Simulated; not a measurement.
# AlSi23HO48 defect cell: relaxing the atoms and phonons, part 2 of 2

The task, for AlSi23HO48 defect cell: 2 runs in a chain (relaxing the atoms and phonons).

DFT r2SCAN, scalar-relativistic, plane waves, PAW. Earlier steps stand in the parts before.

## Step 3: Phonons

It takes the final geometry of step 2.

Contents of input.yaml:

```yaml
crystal:
  lattice:
    - [9.8316, 0.0, 0.0]
    - [-4.9158, 8.51441536, 0.0]
    - [0.0, 0.0, 10.8182]
  atoms:
    - { symbol: H, position: [0.5087281839, 0.0611202025, 0.2476074153] }
    - { symbol: O, position: [0.4522011624, 0.119353101, 0.238020987] }
    - { symbol: Al, position: [0.2590464649, -0.0140570049, 0.1634903763] }
    - { symbol: Si, position: [0.508777344, 0.2690329397, 0.3396459803] }
    - { symbol: O, position: [0.2999177637, 0.8482724959, 0.106846458] }
    - { symbol: O, position: [0.7060743226, 0.0765452266, 0.0538573613] }
    - { symbol: O, position: [0.7966452356, 0.3680090817, 0.1072323817] }
    - { symbol: O, position: [0.5750687147, 0.2159415302, 0.9397818331] }
    - { symbol: O, position: [0.6320339155, 0.4262654887, 0.2707324615] }
    - { symbol: Si, position: [0.7379638082, 0.2413380054, -0.0043907807] }
    - { symbol: O, position: [0.5810330439, 0.2191623172, 0.4514246178] }
    - { symbol: O, position: [0.615622884, 0.9369133969, 0.2678448032] }
    - { symbol: O, position: [0.2173576295, 0.0780710169, 0.0499981316] }
    - { symbol: Si, position: [0.7686189595, 0.5029879993, 0.1657367419] }
    - { symbol: Si, position: [0.7563017389, 0.0005902234, 0.164447835] }
    - { symbol: O, position: [0.1329532858, 0.9297932962, 0.2857375389] }
    - { symbol: O, position: [0.3578764556, 0.2773296425, 0.3823729791] }
    - { symbol: O, position: [0.3555637964, 0.7956342646, 0.3902515304] }
    - { symbol: O, position: [0.8691640027, 0.298999005, 0.3932868161] }
    - { symbol: Si, position: [0.2397954799, 0.237700343, -0.002763614] }
    - { symbol: O, position: [0.3039485803, 0.367575028, 0.107506179] }
    - { symbol: O, position: [0.7082652085, 0.5731977044, 0.0578902668] }
    - { symbol: Si, position: [0.745981961, 0.2461809454, 0.5062989645] }
    - { symbol: Si, position: [0.4898838716, 0.7682358784, 0.3300947078] }
    - { symbol: Si, position: [0.5012819583, 0.2717149853, 0.8305538922] }
    - { symbol: Si, position: [0.2331306152, 0.725001332, -0.00344478] }
    - { symbol: O, position: [0.3665989023, 0.3023390922, 0.8847887345] }
    - { symbol: O, position: [0.917165797, 0.1297962403, 0.2275730122] }
    - { symbol: O, position: [0.3578944896, 0.7809753466, 0.8832719043] }
    - { symbol: O, position: [0.8690323095, 0.2996641342, 0.8881442199] }
    - { symbol: O, position: [0.927328263, 0.6353649294, 0.2290169512] }
    - { symbol: Si, position: [-0.0015516129, 0.2642932487, 0.3316497595] }
    - { symbol: O, position: [0.4229564788, 0.6367806107, 0.2231756388] }
    - { symbol: O, position: [0.7142252014, 0.0823955696, 0.5638129188] }
    - { symbol: O, position: [0.7770923869, 0.8594166669, 0.1123683695] }
    - { symbol: Si, position: [0.2318303994, 0.2288019664, 0.4951602789] }
    - { symbol: Si, position: [-0.0027180549, 0.7679755424, 0.3375456566] }
    - { symbol: Si, position: [0.2272350452, 0.7339116813, 0.5012850543] }
    - { symbol: O, position: [0.2047928498, 0.0707611995, 0.5608137625] }
    - { symbol: O, position: [0.200719572, 0.5567522713, 0.048961909] }
    - { symbol: O, position: [0.4321850521, 0.1386759795, 0.7235621047] }
    - { symbol: O, position: [0.0702347698, 0.7033595739, 0.9403134542] }
    - { symbol: O, position: [0.6371326145, 0.4339851264, 0.7724974976] }
    - { symbol: O, position: [0.06069879, 0.7019879719, 0.4484107433] }
    - { symbol: Si, position: [0.4984710554, 0.7611310927, 0.8281896706] }
    - { symbol: O, position: [0.2915289758, 0.8650861775, 0.6094705635] }
    - { symbol: Si, position: [0.2648793885, 0.4965856887, 0.1615979118] }
    - { symbol: O, position: [0.5710411041, 0.7023917356, 0.9360094313] }
    - { symbol: O, position: [0.6326036791, 0.9279992032, 0.7743218834] }
    - { symbol: O, position: [0.8073101067, 0.3810856963, 0.6100036123] }
    - { symbol: O, position: [0.5686987037, 0.7160194986, 0.4374624278] }
    - { symbol: O, position: [0.0755974853, 0.2155062902, 0.9448146369] }
    - { symbol: O, position: [0.1335626011, 0.4230735398, 0.2696275474] }
    - { symbol: O, position: [0.1404486221, 0.9351754178, 0.779714618] }
    - { symbol: O, position: [0.0692829224, 0.202586184, 0.4384119691] }
    - { symbol: Si, position: [0.7321313569, 0.7349371246, 0.0004516845] }
    - { symbol: O, position: [0.6995711827, 0.5725020548, 0.5565237137] }
    - { symbol: Si, position: [0.2672538247, 0.0019932283, 0.6689777931] }
    - { symbol: Si, position: [0.0044689137, 0.2688810923, 0.8333921549] }
    - { symbol: Si, position: [0.0030289126, 0.7730134218, 0.8370855731] }
    - { symbol: O, position: [0.8567182085, 0.7916801207, 0.3902258199] }
    - { symbol: O, position: [0.2992650882, 0.368422735, 0.5960735114] }
    - { symbol: Si, position: [0.7680289345, 0.5102796492, 0.6655939089] }
    - { symbol: Si, position: [0.7280515764, 0.7362164958, 0.4982600939] }
    - { symbol: Si, position: [0.7670508515, 0.0018398612, 0.6694637656] }
    - { symbol: O, position: [0.2066996486, 0.5722157577, 0.5557130145] }
    - { symbol: O, position: [0.8715917929, 0.8039702515, 0.8993707437] }
    - { symbol: O, position: [0.9303722509, 0.1313924584, 0.7302065409] }
    - { symbol: O, position: [0.7899280181, 0.866100075, 0.606944546] }
    - { symbol: O, position: [0.9269420593, 0.6497240078, 0.7241061419] }
    - { symbol: O, position: [0.4339185509, 0.6334365153, 0.7173711381] }
    - { symbol: O, position: [0.139100524, 0.4261268669, 0.7681899151] }
    - { symbol: Si, position: [0.2694516819, 0.4995585625, 0.660184085] }
scf:
  occupations: { method: fixed }
output:
  stress: false
  eigenvalues: true
kpoints:
  mp_grid: { grid: [1, 1, 1] }
hamiltonian:
  xc: r2scan
phonons:
  supercell: [1, 1, 1]
  displaced_sites: [0, 1]
  amplitude: 0.01
```

Command:

```sh
$ dft run input.yaml --threads 8 --pin off --max-ram 18432MiB --backend cpu --events-out ev --progress --plain --runs-dir out
```

What it wrote:

```text
Warning: RAYON_NUM_THREADS=8 ignored (pool sized by the plan → 8); use --threads N
Engine: dft, x86_64-unknown-linux-gnu
Pseudopotentials: kind: paw
Pseudopotential: H, paw, valence charge 1, recommended cutoff 500 eV (meta_gga), H.paw
Pseudopotential: O, paw, valence charge 6, recommended cutoff 500 eV (meta_gga), O.paw
Pseudopotential: Al, paw, valence charge 3, recommended cutoff 500 eV (meta_gga), Al.paw
Pseudopotential: Si, paw, valence charge 4, recommended cutoff 500 eV (meta_gga), Si.paw
Functional definition: r2SCAN
  parameter k0 = 0.174
  parameter k1 = 0.065
  parameter a1 = 4.9479
  exchange = r2scan_x(k0 = k0, k1 = k1, a1 = a1)
  correlation = r2scan_c
Crystal: 73 atoms, lattice volume = 905.595 Å³
Basis set: ecut = 500 eV, 22965 PW (Γ), exchange–correlation on 432×432×480 points (216 copies of the dense FFT grid, shifted against one another)
Bands: 265, of which v1, the nominal top of the filled ones, is band 192 counted from 1 (191 counted from 0)
Symmetry: 1 space group operations
k-points: 1
Non-local potential: H, projectors of the file, l = 0: 2, l = 1: 1
Non-local potential: O, projectors of the file, l = 0: 2, l = 1: 2, l = 2: 1
Non-local potential: Al, projectors of the file, l = 0: 2, l = 1: 2, l = 2: 1
Non-local potential: Si, projectors of the file, l = 0: 2, l = 1: 2, l = 2: 2
PAW form: soft (Blöchl's): semilocal exchange-correlation on the pseudo side does not see the compensation charge
PAW frozen core: O, regenerated for the run's functional (the file was generated under x = pbe(κ = 0.804, μ = 0.2195149727645171), c = pbe(β = 0.06672455060314922))
PAW frozen core: Al, regenerated for the run's functional (the file was generated under x = pbe(κ = 0.804, μ = 0.2195149727645171), c = pbe(β = 0.06672455060314922))
PAW frozen core: Si, regenerated for the run's functional (the file was generated under x = pbe(κ = 0.804, μ = 0.2195149727645171), c = pbe(β = 0.06672455060314922))
PAW one-centre angular grid: H, 302 points (default); XC on 160 Gauss nodes
PAW one-centre angular grid: O, 302 points (default); XC on 160 Gauss nodes
PAW one-centre angular grid: Al, 302 points (default); XC on 160 Gauss nodes
PAW one-centre angular grid: Si, 302 points (default); XC on 160 Gauss nodes
Initial density: superposition of atomic densities (neutral atoms: chi_scale 0, normalization atom), corrected by the library's trained network
Initial wavefunctions: pseudopotential atomic-orbital guess
Functional: x = r2scan, c = r2scan; τ floored in thin density (d = 2e-4 eV/Å³)
SCF iter   1: F=—  HF=-42637.530130 eV  |F-HF|=—  |Δ(HF+E_count)|=         —  Δρ=7.04e-3  dr2=4.53e-1  dr2_τ=6.31e0  ethr=1.77e-3  ⟨swp⟩=5.0  Hψ=1067  notcnv=0  defer=71
preconditioner: auto → Resta (q_TF=auto, 2.365 Å⁻¹)  ε∞=2.8  [insulator: Δε(μ)=6.186 eV  Ē_g=18.193 eV  n_scr=212 (ndim 8)  ℏωp=24.2 eV  f_vac=0.106  ε∞_Penn≈2.8]
SCF iter   2: F=—  HF=-42639.516643 eV  |F-HF|=—  |Δ(HF+E_count)|=    1.99e0  Δρ=4.70e-3  dr2=1.42e-1  dr2_τ=9.71e-3  ethr=1.18e-4  ⟨swp⟩=3.0  Hψ=504  notcnv=0  defer=71
SCF iter   3: F=—  HF=-42639.492945 eV  |F-HF|=—  |Δ(HF+E_count)|=   2.37e-2  Δρ=6.66e-4  dr2=2.88e-3  dr2_τ=1.39e-3  ethr=3.71e-5  ⟨swp⟩=2.0  Hψ=344  notcnv=0  defer=71
SCF iter   4: F=—  HF=-42639.493254 eV  |F-HF|=—  |Δ(HF+E_count)|=   3.09e-4  Δρ=2.93e-4  dr2=4.57e-4  dr2_τ=6.88e-5  ethr=7.51e-7  ⟨swp⟩=2.0  Hψ=392  notcnv=0  defer=71
SCF iter   5: F=—  HF=-42639.493251 eV  |F-HF|=—  |Δ(HF+E_count)|=   3.72e-6  Δρ=8.52e-5  dr2=4.67e-5  dr2_τ=7.81e-6  ethr=1.19e-7  ⟨swp⟩=2.0  Hψ=390  notcnv=0  defer=69
SCF iter   6: F=—  HF=-42639.493212 eV  |F-HF|=—  |Δ(HF+E_count)|=   3.89e-5  Δρ=2.80e-5  dr2=7.94e-6  dr2_τ=3.85e-7  ethr=1.22e-8  ⟨swp⟩=2.0  Hψ=390  notcnv=0  defer=67
SCF iter   7: F=—  HF=-42639.494304 eV  |F-HF|=—  |Δ(HF+E_count)|=   1.09e-3  Δρ=1.10e-5  dr2=9.27e-7  dr2_τ=1.10e-7  ethr=2.07e-9  ⟨swp⟩=2.0  Hψ=456  notcnv=0  defer=67
SCF iter   8: F=—  HF=-42639.494304 eV  |F-HF|=—  |Δ(HF+E_count)|=   1.39e-7  Δρ=4.42e-6  dr2=1.54e-7  dr2_τ=1.08e-8  ethr=2.41e-10  ⟨swp⟩=2.0  Hψ=390  notcnv=0  defer=67
SCF iter   9: F=—  HF=-42639.494304 eV  |F-HF|=—  |Δ(HF+E_count)|=   2.87e-8  Δρ=9.40e-7  dr2=6.83e-9  dr2_τ=7.51e-10  ethr=4.02e-11  ⟨swp⟩=2.0  Hψ=387  notcnv=0  defer=67
SCF iter  10: F=-42639.494304 eV  HF=-42639.494304 eV  |F-HF|=2.18e-11  |Δ(HF+E_count)|=   2.39e-9  Δρ=2.72e-7  dr2=5.78e-10  dr2_τ=6.39e-11  ethr=1.00e-12  ⟨swp⟩=17.0  Hψ=1947  notcnv=0
SCF 1 converged in 10 iterations: F = -42639.494304 eV  dr2 = 5.78e-10
[... 6 lines left out ...]
SCF 2 converged in 2 iterations: F = -42639.494304 eV  dr2 = 1.17e-10
[... 10 lines left out ...]
SCF 3 converged in 8 iterations: F = -42639.492136 eV  dr2 = 5.22e-11
[... 7 lines left out ...]
SCF 4 converged in 5 iterations: F = -42639.492259 eV  dr2 = 7.01e-11
[... 10 lines left out ...]
SCF 5 converged in 8 iterations: F = -42639.492630 eV  dr2 = 6.57e-11
[... 7 lines left out ...]
SCF 6 converged in 5 iterations: F = -42639.492741 eV  dr2 = 7.11e-11
[... 10 lines left out ...]
SCF 7 converged in 8 iterations: F = -42639.493410 eV  dr2 = 3.56e-11
[... 7 lines left out ...]
SCF 8 converged in 5 iterations: F = -42639.493476 eV  dr2 = 7.36e-11
[... 10 lines left out ...]
SCF 9 converged in 8 iterations: F = -42639.492761 eV  dr2 = 3.84e-11
[... 7 lines left out ...]
SCF 10 converged in 5 iterations: F = -42639.492714 eV  dr2 = 6.90e-11
[... 10 lines left out ...]
SCF 11 converged in 8 iterations: F = -42639.493674 eV  dr2 = 1.65e-11
[... 7 lines left out ...]
SCF 12 converged in 5 iterations: F = -42639.493624 eV  dr2 = 1.26e-11
[... 9 lines left out ...]
SCF 13 converged in 7 iterations: F = -42639.494164 eV  dr2 = 4.30e-11
[... 6 lines left out ...]
SCF 14 converged in 4 iterations: F = -42639.494145 eV  dr2 = 9.80e-11
SCF converged after 2 iterations
Free energy (F): -42639.494304 eV
Harris-Foulkes:  -42639.494304 eV  (|F-HF|=8.00e-11)
Internal energy: -42639.494304 eV  (E = F + TS)
E sigma→0 (E₀):  -42639.494304 eV
Fermi energy:    2.475312 eV
--- Per-component energies (eV) ---
  E_band       = -1908.076264
  E_kinetic    = 9718.635773
  E_local      = -23500.929457  (includes V_loc(G=0)·N_el)
  E_nonlocal   = 2821.315563
  E_hartree    = 8457.973259
  E_xc         = -4798.921977
  E_vxc        = -6352.675888  (∫ρ·V_xc dr)
  E_paw        = -20158.653908  (= ΣΔE_a)
  E_vpaw       = -1909.302586  (= ΣTr[D̂ρ^β])
  E_aug_tail   = 0.050130  (compensation charges beyond the density's cutoff)
  E_vtau       = 398.883311  (kinetic-family band-sum trace: ∫τ·v_τ [+ j·A + Jᵃ·Aᵃ] dr)
  E_ewald      = -15175.612456
  E_core_change = -3.351231  (= ΣΔE_core)
  E_smearing   = -0.000000  (= −TS)
  E_closure    = 0.000000  (closes the sum)
  Σ components = -42639.494304   (vs F -42639.494304, Δ=0.00e0)
--- Forces (eV/Å), atoms counted from 1 ---
  atom   1  H     -0.00052109     0.00247045     0.00113516
  atom   2  O     -0.00360172    -0.00481449    -0.00311357
  atom   3  Al     0.00255942     0.00397001     0.00206102
  atom   4  Si     0.00163807    -0.00055501     0.00132339
  atom   5  O      0.00218988    -0.00104199    -0.00031543
  atom   6  O     -0.00125623     0.00012534     0.00037443
  atom   7  O     -0.00035753     0.00046423     0.00060210
  atom   8  O     -0.00041599     0.00033752    -0.00033870
  atom   9  O      0.00211732     0.00023779    -0.00086367
  atom  10  Si     0.00001509    -0.00006436     0.00001718
  atom  11  O      0.00027711     0.00137090     0.00156570
  atom  12  O     -0.00136357     0.00061987     0.00053625
  atom  13  O     -0.00028325     0.00036079     0.00072463
  atom  14  Si    -0.00154315    -0.00047670    -0.00054598
  atom  15  Si     0.00076969     0.00027541    -0.00034767
  atom  16  O     -0.00178470    -0.00164589    -0.00041472
  atom  17  O     -0.00042286     0.00006727    -0.00035757
  atom  18  O      0.00064511     0.00009540    -0.00229098
  atom  19  O     -0.00000277     0.00023615    -0.00073138
  atom  20  Si    -0.00137502     0.00113797    -0.00134539
  atom  21  O      0.00097675    -0.00102842    -0.00009433
  atom  22  O      0.00000958     0.00011148    -0.00090714
  atom  23  Si    -0.00014510     0.00079155     0.00001853
  atom  24  Si     0.00051573    -0.00089534     0.00074774
  atom  25  Si     0.00073528     0.00026475    -0.00057503
  atom  26  Si    -0.00163242     0.00114081     0.00014744
  atom  27  O     -0.00028432    -0.00016620     0.00047025
  atom  28  O     -0.00039882     0.00020432    -0.00025831
  atom  29  O     -0.00062711    -0.00033134     0.00054561
  atom  30  O     -0.00019966     0.00022574     0.00052765
  atom  31  O     -0.00003958     0.00079298    -0.00136367
  atom  32  Si    -0.00039801    -0.00114358     0.00138921
  atom  33  O      0.00043556    -0.00140982    -0.00148832
  atom  34  O      0.00060002    -0.00079441     0.00118470
  atom  35  O      0.00085090    -0.00106788    -0.00115541
  atom  36  Si    -0.00061516     0.00063377    -0.00004004
  atom  37  Si     0.00062747    -0.00052122     0.00061437
  atom  38  Si     0.00046682     0.00048938     0.00053425
  atom  39  O      0.00041908    -0.00025693     0.00019239
  atom  40  O     -0.00003222    -0.00000580    -0.00065354
  atom  41  O     -0.00017902     0.00035769     0.00037718
  atom  42  O      0.00056572    -0.00031716     0.00087874
  atom  43  O     -0.00029351     0.00002152     0.00064816
  atom  44  O     -0.00094917     0.00051748    -0.00005852
  atom  45  Si     0.00146469     0.00064003    -0.00080805
  atom  46  O      0.00005991    -0.00031382     0.00002908
  atom  47  Si     0.00066386    -0.00125882     0.00388699
  atom  48  O     -0.00002241    -0.00049031    -0.00007924
  atom  49  O     -0.00036359    -0.00101057     0.00132558
  atom  50  O     -0.00026156     0.00088601     0.00113289
  atom  51  O      0.00105565    -0.00015557     0.00060379
  atom  52  O      0.00186992    -0.00015669     0.00145602
  atom  53  O      0.00100253     0.00116946    -0.00175071
  atom  54  O     -0.00033218    -0.00024105     0.00059453
  atom  55  O     -0.00025264     0.00061485    -0.00024769
  atom  56  Si    -0.00091563     0.00072850     0.00151032
  atom  57  O      0.00014016    -0.00061479    -0.00033003
  atom  58  Si    -0.00027473     0.00059114    -0.00116102
  atom  59  Si    -0.00051563     0.00087376    -0.00205313
  atom  60  Si    -0.00126252    -0.00128755    -0.00250776
  atom  61  O      0.00085252     0.00019164     0.00000152
  atom  62  O      0.00029098     0.00059975     0.00034258
  atom  63  Si    -0.00045997    -0.00159290    -0.00247030
  atom  64  Si    -0.00114868    -0.00210065    -0.00029997
  atom  65  Si    -0.00091093     0.00043356    -0.00254371
  atom  66  O      0.00030868    -0.00085247     0.00090453
  atom  67  O      0.00061584     0.00055833    -0.00003887
  atom  68  O      0.00075151     0.00062828     0.00120768
  atom  69  O     -0.00002915     0.00041171     0.00067692
  atom  70  O      0.00017938     0.00155738     0.00162605
  atom  71  O      0.00016773     0.00040513     0.00053673
  atom  72  O     -0.00042713    -0.00069657     0.00052755
  atom  73  Si     0.00006155    -0.00030025    -0.00143226
  max |Σ_I F_I| component: 3.30e-6 eV/Å
--- Band table (eV) ---
[... 1 line left out ...]
--- Phonons: 12 displaced members + reference (amplitude 0.01 Å, Σ member SCF iterations 76) ---
  symmetry images taken by strict's conditions (phonons.symmetry_images: auto; settled by no image being taken that strict refuses)
  force constants formed among 2 of 73 sites (H 0, O 1); the other 71 at rest. The modes move the named sites alone.
  the frequencies, the zero-point energy and the sums are of the block with the acoustic sum rule laid on its rows. Row sums over every site: 3.0e-4 eV/Å² at the most
  transpose residual: 7.5e-3 eV/Å²
  largest component of a force at the reference: 4.8e-3 eV/Å on a named site, 4.0e-3 eV/Å on a site at rest
  frequencies among the named sites at Γ of the cell (cm⁻¹): 281.07 429.28 638.31 696.97 1183.51 3435.05
  unstable modes among the named sites: 0
  frequencies as built, with no sum rule (cm⁻¹): 281.07 429.29 638.31 696.96 1183.52 3435.05
  zero-point energy: 0.413127 eV/cell   skipped modes (ω ≤ 0): 0
  not written: the harmonic force-constant file, the file of eigenvectors (these modes' are written with the force constants), the density of states and the dispersion, which are of every site
```

Run time: 4.5 min. Hardware: 8 threads of Intel Xeon Platinum 8259CL at 2.50GHz (Skylake/Cascade Lake), shared host; peak memory 6.2 GiB.

## Step 4: Results

The summary covers parts 1 to 2.

```
step  energy (eV)  gap on the mesh (eV)     time
   2   -42639.494                  6.13  2.3 min
```

```
            quantity                                value
local modes (step 3)  281, 429, 638, 697, 1184, 3435 cm⁻¹
```

**Reading.** The modes of step 3 move 2 of the 73 atoms alone, the rest held, so they are local, harmonic estimates and the soft ones are least sound.

These are semilocal Kohn-Sham gaps, which aren't the measured quantity. Such gaps usually fall short of the measured ones.
